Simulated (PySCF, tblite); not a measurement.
# C₄H₁₀B₂OS: geometry, infrared bands and NMR shifts

What infrared bands and NMR shifts should C₄H₁₀B₂OS (`COB1CBSCC1`) show?

Computed with tblite 0.8.0 and PySCF 2.14.0, with density-fitted response routines of our own, on a single molecule in the gas phase. Atoms count from 0, in the outputs and in this text.

## Step 1: Starting geometry

18 atoms, charge 0, multiplicity 1; geometry from: force field or distance geometry start.

Bonds of the start (Å): C0–O1 1.39, O1–B2 1.46, B2–C3 1.58, C3–B4 1.56, B4–S5 1.86, S5–C6 1.78, C6–C7 1.47, C7–B2 1.54, C0–H8 1.12, C0–H9 1.09, C0–H10 1.11, C3–H11 1.12, C3–H12 1.10, B4–H13 1.19, C6–H14 1.11, C6–H15 1.14, C7–H16 1.12, C7–H17 1.12.

## Step 2: Geometry optimisation with GFN2-xTB

Job settings and geometry (Å):

```
{"job": {"kind": "relax", "xc": "GFN2-xTB", "basis": "xTB"}, "charge": 0, "multiplicity": 1}
C      2.621400    -0.258300    -0.186900
O      1.641600     0.596700     0.296200
B      0.323900     0.361000    -0.286000
C     -0.487400     1.717500    -0.401500
B     -2.004100     1.566000    -0.710200
S     -2.646400    -0.137900    -1.109700
C     -1.617200    -1.387800    -0.378500
C     -0.221300    -1.063000    -0.043600
H      2.451100    -1.275500     0.247700
H      2.706600    -0.262800    -1.276200
H      3.583500     0.127100     0.211600
H     -0.374200     2.213800     0.599300
H     -0.023800     2.370000    -1.153700
H     -2.592000     2.550200    -1.036500
H     -1.632200    -2.268000    -1.058900
H     -2.122900    -1.756700     0.569600
H      0.442900    -1.776700    -0.593300
H     -0.058200    -1.309400     1.034100
```

The run is started by

```sh
$ OMP_NUM_THREADS=1 python probes_run.py task.json out
```

This one command runs all jobs of the session in turn.

The log of the run:

```text
step      E/eV     max force
  0    -637.91371    3.641
  1    -638.39965    1.966
  2    -638.60286    1.724
  3    -638.71839    1.082
  4    -638.82217    0.748
  5    -638.86281    0.620
  6    -638.92099    0.565
  7    -638.95795    0.517
  8    -639.00236    0.599
  9    -639.03059    0.339
 10    -639.04917    0.315
 11    -639.06384    0.315
 12    -639.07756    0.294
 13    -639.08701    0.214
 14    -639.09359    0.227
 15    -639.09966    0.216
 16    -639.10708    0.229
 17    -639.11514    0.196
 18    -639.12148    0.173
 19    -639.12537    0.141
 20    -639.12844    0.134
 21    -639.13268    0.153
 22    -639.13816    0.166
 23    -639.14315    0.147
 24    -639.14669    0.139
 25    -639.14990    0.159
 26    -639.15410    0.161
 27    -639.15959    0.172
 28    -639.16516    0.152
 29    -639.16932    0.159
 30    -639.17220    0.120
 31    -639.17457    0.093
 32    -639.17652    0.084
 33    -639.17781    0.086
 34    -639.17871    0.074
 35    -639.17965    0.078
 36    -639.18096    0.085
 37    -639.18278    0.090
 38    -639.18508    0.107
 39    -639.18765    0.137
 40    -639.19028    0.153
 41    -639.19386    0.132
 42    -639.20039    0.160
 43    -639.20902    0.230
 44    -639.22124    0.302
 45    -639.23413    0.435
 46    -639.25036    0.501
 47    -639.27077    0.640
 48    -639.29709    0.403
 49    -639.31781    0.409
 50    -639.34149    0.360
 51    -639.36818    0.350
 52    -639.37984    0.313
 53    -639.39241    0.242
 54    -639.40817    0.240
 55    -639.41652    0.240
 56    -639.42937    0.210
 57    -639.43783    0.187
 58    -639.44434    0.255
 59    -639.44898    0.163
 60    -639.45242    0.119
 61    -639.45485    0.096
 62    -639.45604    0.083
 63    -639.45717    0.068
 64    -639.45798    0.054
 65    -639.45866    0.057
 66    -639.45919    0.042
 67    -639.45964    0.050
 68    -639.46004    0.053
 69    -639.46045    0.055
 70    -639.46084    0.061
 71    -639.46123    0.045
 72    -639.46165    0.046
 73    -639.46215    0.045
 74    -639.46269    0.052
 75    -639.46312    0.050
 76    -639.46343    0.043
 77    -639.46371    0.041
 78    -639.46401    0.048
 79    -639.46429    0.042
 80    -639.46447    0.028
 81    -639.46459    0.029
 82    -639.46473    0.029
 83    -639.46488    0.034
 84    -639.46501    0.026
 85    -639.46511    0.024
 86    -639.46521    0.028
 87    -639.46533    0.027
 88    -639.46547    0.031
 89    -639.46558    0.021
 90    -639.46564    0.021
 91    -639.46569    0.020
 92    -639.46576    0.021
 93    -639.46583    0.021
 94    -639.46591    0.023
 95    -639.46599    0.025
 96    -639.46610    0.026
 97    -639.46626    0.031
 98    -639.46647    0.034
 99    -639.46668    0.029
100    -639.46684    0.031
101    -639.46697    0.035
102    -639.46710    0.032
103    -639.46726    0.029
104    -639.46744    0.028
105    -639.46761    0.029
106    -639.46774    0.025
107    -639.46784    0.025
108    -639.46791    0.019
109    -639.46797    0.013
110    -639.46801    0.014
111    -639.46805    0.016
112    -639.46810    0.020
113    -639.46818    0.023
114    -639.46825    0.026
115    -639.46832    0.027
116    -639.46839    0.023
117    -639.46847    0.020
118    -639.46855    0.022
119    -639.46862    0.019
120    -639.46866    0.014
121    -639.46868    0.012
122    -639.46870    0.012
123    -639.46872    0.011
124    -639.46873    0.005
```

Relaxation path: (not every step is listed)

| step | energy from step 0 (eV) | largest force (eV/Å) |
| --- | --- | --- |
| 0 | 0.0000 | 3.6407 |
| 1 | -0.4859 | 1.9656 |
| 2 | -0.6891 | 1.7239 |
| 3 | -0.8047 | 1.0817 |
| 4 | -0.9085 | 0.7482 |
| 5 | -0.9491 | 0.6200 |
| 6 | -1.0073 | 0.5655 |
| 7 | -1.0442 | 0.5172 |
| 8 | -1.0886 | 0.5992 |
| 19 | -1.2117 | 0.1406 |
| 30 | -1.2585 | 0.1201 |
| 41 | -1.2801 | 0.1320 |
| 52 | -1.4661 | 0.3131 |
| 63 | -1.5435 | 0.0682 |
| 74 | -1.5490 | 0.0524 |
| 85 | -1.5514 | 0.0243 |
| 96 | -1.5524 | 0.0264 |
| 107 | -1.5541 | 0.0246 |
| 118 | -1.5548 | 0.0218 |
| 119 | -1.5549 | 0.0194 |
| 120 | -1.5549 | 0.0139 |
| 121 | -1.5550 | 0.0118 |
| 122 | -1.5550 | 0.0115 |
| 123 | -1.5550 | 0.0110 |
| 124 | -1.5550 | 0.0054 |

Close pairs (by a distance rule), those that changed most:

| bond | before (Å) | after (Å) | change (Å) |
| --- | --- | --- | --- |
| O1–B2 | 1.460 | 1.335 | -0.125 |
| B4–S5 | 1.864 | 1.761 | -0.103 |
| S5–C6 | 1.777 | 1.838 | +0.061 |
| B2–C7 | 1.544 | 1.604 | +0.060 |
| C6–C7 | 1.472 | 1.524 | +0.052 |
| C6–H15 | 1.136 | 1.090 | -0.046 |
| C3–H11 | 1.123 | 1.095 | -0.028 |
| C0–H8 | 1.119 | 1.093 | -0.026 |

The final coordinates are the input of the step that follows.

## Step 3: Infrared spectrum with GFN2-xTB

Job settings and geometry (Å):

```
{"job": {"kind": "ir", "xc": "GFN2-xTB", "basis": "xTB"}, "charge": 0, "multiplicity": 1}
C      2.738024    -0.212112    -0.273673
O      1.684860     0.710908    -0.135472
B      0.389543     0.391992    -0.088024
C     -0.674191     1.570555     0.006990
B     -1.724664     1.413748    -1.159527
S     -2.481158    -0.152406    -1.435168
C     -1.689114    -1.191455    -0.142348
C     -0.168479    -1.108095    -0.190966
H      2.674142    -1.001675     0.479555
H      2.717502    -0.672034    -1.265179
H      3.675103     0.331910    -0.149296
H     -1.202559     1.451083     0.958282
H     -0.205581     2.552622     0.027097
H     -2.027924     2.272279    -1.892514
H     -2.048591    -2.203766    -0.324698
H     -2.070303    -0.848192     0.819552
H      0.174956    -1.564300    -1.124984
H      0.229675    -1.734744     0.613954
```

The log of the run:

```text
mode    cm-1     km/mol
  1      53.3      0.08
  2      59.2      1.49
  3     163.3      2.74
  4     182.3      4.63
  5     219.8      0.82
  6     236.9      1.71
  7     285.6      0.58
  8     350.1      2.14
  9     414.9      3.16
 10     432.9      3.25
 11     504.3      5.76
 12     636.8     11.71
 13     669.5     14.00
 14     672.6      4.28
 15     735.7     19.18
 16     791.6      5.23
 17     817.2     96.80
 18     905.3     12.23
 19     922.9     11.54
 20     973.5     46.19
 21    1020.8     73.96
 22    1047.3     13.11
 23    1066.0    115.27
 24    1094.3     30.08
 25    1118.4    123.55
 26    1124.1     11.80
 27    1152.2     61.03
 28    1166.9      4.95
 29    1178.0     15.83
 30    1259.7     21.90
 31    1277.3    110.99
 32    1332.8    319.52
 33    1413.1     26.48
 34    1451.6      0.64
 35    1460.9      8.03
 36    1466.5      1.59
 37    1474.8      5.79
 38    1475.8      6.25
 39    2657.7    119.43
 40    2930.3     14.38
 41    2933.2     49.57
 42    2950.1     33.45
 43    2955.1      4.51
 44    2961.4     43.14
 45    2977.8     27.94
 46    2995.3     15.60
 47    2997.2     23.98
 48    3018.3     44.89
```

The strongest bands and the atoms that carry them (share of the mass-weighted mode):

| cm⁻¹ | km/mol | atoms |
| --- | --- | --- |
| 817 | 96.8 | B2 13 %, C3 13 % |
| 1021 | 74.0 | C0 28 %, O1 22 %, H11 16 %, B2 13 % |
| 1066 | 115.3 | B4 21 %, C3 15 %, H15 13 %, B2 12 % |
| 1118 | 123.5 | B2 27 %, B4 12 %, H8 11 % |
| 1152 | 61.0 | H10 21 %, C0 11 % |
| 1277 | 111.0 | H16 26 %, C7 16 %, B2 14 %, O1 12 % |
| 1333 | 319.5 | B2 38 %, O1 17 %, C7 12 %, H16 11 % |
| 2658 | 119.4 | H13 92 % |

## Step 4: NMR shieldings: PBE0/pcSseg-1

The job, as its differences from that of step 3:

```diff
@@ -1,2 +1,2 @@
-{"job": {"kind": "ir", "xc": "GFN2-xTB", "basis": "xTB"}, "charge": 0, "multiplicity": 1}
+{"job": {"kind": "nmr", "xc": "PBE0", "basis": "pcSseg-1"}, "charge": 0, "multiplicity": 1}
 C      2.738024    -0.212112    -0.273673
```

Method: GIAO PBE0/pcSseg-1 NMR shielding, non-relativistic, gas phase.

The log of the run:

```text
coarse grid: 15432 points
cycle   1  E = -680.9678938342  dE =  9.558e-01  |g| = 6.413e-01  |ddm| = 3.744e+00
cycle   2  E = -680.8999682202  dE =  6.793e-02  |g| = 8.928e-01  |ddm| = 1.303e+00
cycle   3  E = -681.0541628030  dE = -1.542e-01  |g| = 1.196e-01  |ddm| = 8.124e-01
cycle   4  E = -681.0567817557  dE = -2.619e-03  |g| = 3.773e-02  |ddm| = 1.127e-01
cycle   5  E = -681.0570880569  dE = -3.063e-04  |g| = 9.519e-03  |ddm| = 3.843e-02
cycle   6  E = -681.0571106283  dE = -2.257e-05  |g| = 3.375e-03  |ddm| = 1.590e-02
cycle   7  E = -681.0571133366  dE = -2.708e-06  |g| = 5.087e-04  |ddm| = 3.977e-03
final grid: 143928 points
cycle   8  E = -681.1141259504  dE = -4.506e-05  |g| = 1.259e-02  |ddm| = 3.168e-02
cycle   9  E = -681.1140871604  dE =  3.879e-05  |g| = 1.864e-02  |ddm| = 2.279e-02
cycle  10  E = -681.1141604261  dE = -7.327e-05  |g| = 1.655e-03  |ddm| = 1.441e-02
cycle  11  E = -681.1141609900  dE = -5.639e-07  |g| = 2.559e-04  |ddm| = 1.473e-03
cycle  12  E = -681.1141610033  dE = -1.331e-08  |g| = 1.021e-04  |ddm| = 3.901e-04
cycle  13  E = -681.1141610058  dE = -2.489e-09  |g| = 2.907e-05  |ddm| = 1.326e-04
cycle  14  E = -681.1141610060  dE = -1.914e-10  |g| = 3.915e-06  |ddm| = 2.679e-05
converged SCF energy = -681.1141610060

GIAO shielding tensors (ppm)
atom      isotropic    diamagn.    paramagn.     s11        s22        s33       span
  0 C      131.110     243.926    -112.816    104.692    106.882    181.757     77.065
  1 O      171.987     392.450    -220.463    -13.572    176.032    353.501    367.073
  2 B       48.252     192.564    -144.311      6.966     45.964     91.828     84.862
  3 C      160.477     256.448     -95.972    128.156    160.125    193.149     64.993
  4 B       31.148     194.171    -163.022    -37.535      7.007    123.973    161.508
  5 S      357.549    1057.133    -699.584    132.337    372.959    567.350    435.014
  6 C      152.988     249.158     -96.170    133.021    157.909    168.033     35.012
  7 C      165.585     256.530     -90.945    150.512    169.399    176.844     26.332
  8 H       27.937      29.700      -1.764     24.030     26.683     33.096      9.066
  9 H       27.938      29.086      -1.148     24.141     26.231     33.443      9.302
 10 H       27.543      27.245       0.298     23.367     25.927     33.335      9.968
 11 H       30.922      32.319      -1.397     26.080     30.009     36.676     10.595
 12 H       29.841      31.874      -2.034     26.381     28.459     34.682      8.301
 13 H       24.388      28.672      -4.283     21.765     25.194     26.207      4.442
 14 H       28.628      29.918      -1.291     22.650     27.797     35.436     12.786
 15 H       28.740      31.512      -2.772     24.405     27.178     34.636     10.231
 16 H       30.840      33.396      -2.556     25.618     30.599     36.305     10.687
 17 H       30.509      33.467      -2.958     24.560     29.939     37.028     12.468
```

Run time: 62 s. Hardware: 1 thread of Arm Neoverse N1, shared host; peak memory 0.86 GiB.

The references, computed at this level on geometries of the same kind, shield at (ppm): ¹H TMS 31.72, ¹³C TMS 186.9, ¹⁷O H2O 336.1, ¹¹B BF3·OEt2 100.1, ³³S CS2 504. Their shielding less the atom's gives the shift. The references are single molecules in the gas phase, so shifts against H2O, NH3, PH3, H3PO4 or CFCl3 are not on the usual liquid scales and can be off by tens of ppm. Atoms listed in one row are averaged.

| atoms | environment | σ (ppm) | δ (ppm) | δ scaled to CDCl3 |
| --- | --- | --- | --- | --- |
| C0 | methyl carbon bonded to O | 131.1 | 55.8 | 52.6 |
| C6 | sp3 CH2 bonded to S | 153.0 | 33.9 | 26.8 |
| C3 | sp3 CH2 bonded to 2 B | 160.5 | 26.4 | 23.9 |
| C7 | sp3 CH2 bonded to B | 165.6 | 21.3 | 18.9 |
| H13 | hydrogen on a boron bonded to C, S, in a 6-membered ring | 24.39 | 7.33 | – |
| H8, H9, H10 | hydrogen on a methyl carbon bonded to O | 27.81 | 3.91 | 3.79 |
| H14, H15 | hydrogen on an sp3 CH2 bonded to S | 28.68 | 3.03 | 2.96 |
| H11, H12 | hydrogen on an sp3 CH2 bonded to 2 B | 30.38 | 1.34 | 1.36 |
| H16, H17 | hydrogen on an sp3 CH2 bonded to B | 30.67 | 1.04 | 1.09 |
| O1 | oxygen bonded to C, B | 172.0 | 164.1 | – |
| B4 | boron bonded to C, S, H, in a 6-membered ring | 31.1 | 68.9 | – |
| B2 | boron bonded to 2 C, O, in a 6-membered ring | 48.3 | 51.8 | – |
| S5 | sulfur bonded to C, B, in a 6-membered ring | 358 | 146 | – |

The scaled column applies a straight-line fit of computed shieldings to shifts measured in CDCl3, with any fitted terms for Cl, Br or S neighbours (root-mean-square error 0.16 ppm for H, 1.9 ppm for C).

The run also stored atomic charges by several schemes (e):

| atoms | Mulliken | IAO | Hirshfeld | ESP fit |
| --- | --- | --- | --- | --- |
| C0 | -0.03 | -0.20 | -0.02 | -0.15 |
| O1 | -0.47 | -0.35 | -0.16 | -0.41 |
| B2 | 0.58 | 0.40 | 0.21 | 0.80 |
| C3 | -0.61 | -0.55 | -0.22 | -0.97 |
| B4 | 0.16 | -0.05 | 0.09 | 0.44 |
| S5 | -0.12 | 0.12 | -0.02 | -0.34 |
| C6 | -0.30 | -0.32 | -0.06 | 0.09 |
| C7 | -0.50 | -0.43 | -0.15 | -0.47 |

Mayer bond orders: C0–O1 0.88, O1–B2 1.27, B2–C3 0.98, C3–B4 1.01, B4–S5 1.29, S5–C6 0.99, C6–C7 1.03, C7–B2 0.94.

Ring of atoms B2, C3, B4, S5, C6, C7: NICS(0) -0.4, NICS(1) -2.8, NICS(1)zz 0.9 ppm (means of both faces; NICS(1) differs between them: -4.3 and -1.4).


## Step 5: What came out

```
                                                              quantity                             value
                             strongest single infrared mode (GFN2-xTB)             1333 cm⁻¹, 320 km/mol
                                          zero-point energy (GFN2-xTB)                     88.6 kcal/mol
                                ¹³C shifts against TMS (PBE0/pcSseg-1)        55.8, 33.9, 26.4, 21.3 ppm
¹H shifts against TMS (PBE0/pcSseg-1, means over atoms taken as alike)  7.33, 3.91, 3.03, 1.34, 1.04 ppm
                                ¹⁷O shifts against H2O (PBE0/pcSseg-1)                         164.1 ppm
                           ¹¹B shifts against BF3·OEt2 (PBE0/pcSseg-1)                    68.9, 51.8 ppm
                                ³³S shifts against CS2 (PBE0/pcSseg-1)                           146 ppm
```

In words: Relaxing lowered the energy by 1.555 eV in 124 steps; the close pair that moved most is O1–B2, from 1.460 to 1.335 Å. No mode is imaginary among the 48: a minimum at this level. The strongest single mode, at 1333 cm⁻¹, is spread over several atoms, B2, O1, C7, H16 among them. GFN2-xTB is a fitted tight-binding method: band positions and strengths are rough. Its intensities can rank the bands wrongly. At PBE0/pcSseg-1: The largest span, 435 ppm, is at S5, where the paramagnetic term is -700 ppm.
